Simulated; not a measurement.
# Ga2BiP (ordered alloy on zincblende lattice): Wannier functions and tight-binding models

Aim: build maximally localised Wannier functions for Ga2BiP (ordered alloy on zincblende lattice) from several sets of trial orbitals, and check spreads and centres, and how well the models interpolate the bands. Plan: PBE, all s p, disentangled, 6×6×6; r2SCAN, all s p, disentangled, 6×6×6 (level, trial orbitals, Wannier mesh).

Program: an electronic-structure code. Level of theory: plane waves, PAW. These are calculated values, not measurements.

1 further run of the same task is left out (it didn't finish). Runs told in other sessions of the task aren't counted.

### 1 The system as given

The structure is trigonal, space group R3m (No. 160). The conventional cell has a = 4.166 Å, b = 4.166 Å, c = 20.595 Å, α = 90.00°, β = 90.00°, γ = 120.00°. Around P (site symmetry 3m) lie 4 Ga at 2.36 to 2.49 Å. Around Bi (site symmetry 3m) lie 4 Ga at 2.65 to 2.75 Å. Around Ga (site symmetry 3m) lie 3 P at 2.49 Å and 1 Bi at 2.75 Å. Ga (site symmetry 3m) has 1 P at 2.36 Å and 3 Bi at 2.65 Å in its first shell of neighbours.

Structure file:

```xyz
4
Lattice="2.0831 1.2027 6.8650 -2.0831 1.2027 6.8650 0.0000 -2.4053 6.8650" Properties=species:S:1:pos:R:3 pbc="T T T"
P     0.0000    0.0000   -0.0028
Bi    0.0000    0.0000   10.3231
Ga    0.0000    0.0000   13.0711
Ga    0.0000    0.0000    2.3523
```

The cell was relaxed beforehand with r2SCAN; those runs aren't shown. No run includes spin-orbit coupling, which matters for Bi.

### 2 PBE, all s p, disentangled, 6×6×6

Contents of input.yaml:

```yaml
crystal:
  lattice:
    - [2.0830587626, 1.2026545373, 6.8649705947]
    - [-2.0830587626, 1.2026545373, 6.8649705947]
    - [0.0, -2.4053090747, 6.8649705947]
  atoms:
    - { symbol: P, position: [-0.0001383376, -0.0001383376, -0.0001383376] }
    - { symbol: Bi, position: [0.5012464725, 0.5012464725, 0.5012464725] }
    - { symbol: Ga, position: [0.6346737684, 0.6346737684, 0.6346737684] }
    - { symbol: Ga, position: [0.1142180967, 0.1142180967, 0.1142180967] }
kpoints:
  mp_grid: { grid: [6, 6, 6] }
  band_path:
    path:
      - [[0.0, 0.0, 0.0], [-0.5, -0.5, -0.5], [-0.5, -0.187127021751, -0.812872978249]]
      - [[-0.187127021751, 0.187127021751, -0.5], [1.539529801503e-16, 4.793449076821e-17, -0.5], [0.0, 0.0, 0.0], [1.265577479559e-16, 0.3435635108755, -0.3435635108755]]
      - [[-0.3435635108755, 2.518998861501e-17, -0.6564364891245], [-0.5, 9.586898153642e-17, -0.5], [0.0, 0.0, 0.0]]
    npoints: 10
hamiltonian:
  xc: pbe
scf:
  occupations: { method: fermi_dirac, width: 0.02 }
  n_extra_bands: 16
output:
  forces: false
  stress: false
  eigenvalues: true
  wannier:
    kmesh: [6, 6, 6]
    projections:
      - { species: P, l: s, shell: 3 }
      - { species: P, l: p, shell: 3 }
      - { species: Bi, l: s, shell: 6 }
      - { species: Bi, l: p, shell: 6 }
      - { species: Ga, l: s, shell: 4 }
      - { species: Ga, l: p, shell: 4 }
    minimise: true
    write_hr: true
    conv_tol: 1.0e-08
    max_iter: 3000
    disentanglement: { window: [-17.67, 24.33], frozen_window: [0.33, 9.83] }
```

The run is started by

```
dft run input.yaml --threads 4 --pin off --max-ram 3686MiB --backend cpu --events-out ev --progress --plain --runs-dir out
```

Further steps of the session: r2SCAN, all s p, disentangled, 6×6×6.

Before running them: what should the planned runs give, taken together? Wanted: total spread, PBE, all s p, disentangled, 6×6×6; total spread, r2SCAN, all s p, disentangled, 6×6×6; centres of the first set.

As calculated:

| quantity | value |
| --- | --- |
| total spread, PBE, all s p, disentangled, 6×6×6 | 29.04 Å² over 16 functions |
| total spread, r2SCAN, all s p, disentangled, 6×6×6 | 29.12 Å² over 16 functions |
| centres of the first set | 0.60 to 0.84 Å from the nearest atom |

What this shows: With PBE, all s p, disentangled, 6×6×6 the 16 functions move off the atoms, with a mean spread of 1.82 Å²; 88 % of the total is gauge invariant. On one set and mesh the functional gives 29.04 (PBE), 29.12 (r2SCAN) Å². The disentangled models miss some band by up to 0.8 eV, which may lie outside their frozen windows.

Of two timed runs behind this (inputs of 4 atoms), the shorter needed 30 s of wall time and the longer 70 s, on 4 threads of Arm Neoverse V1. The hosts were shared with other jobs. The program was a development build.
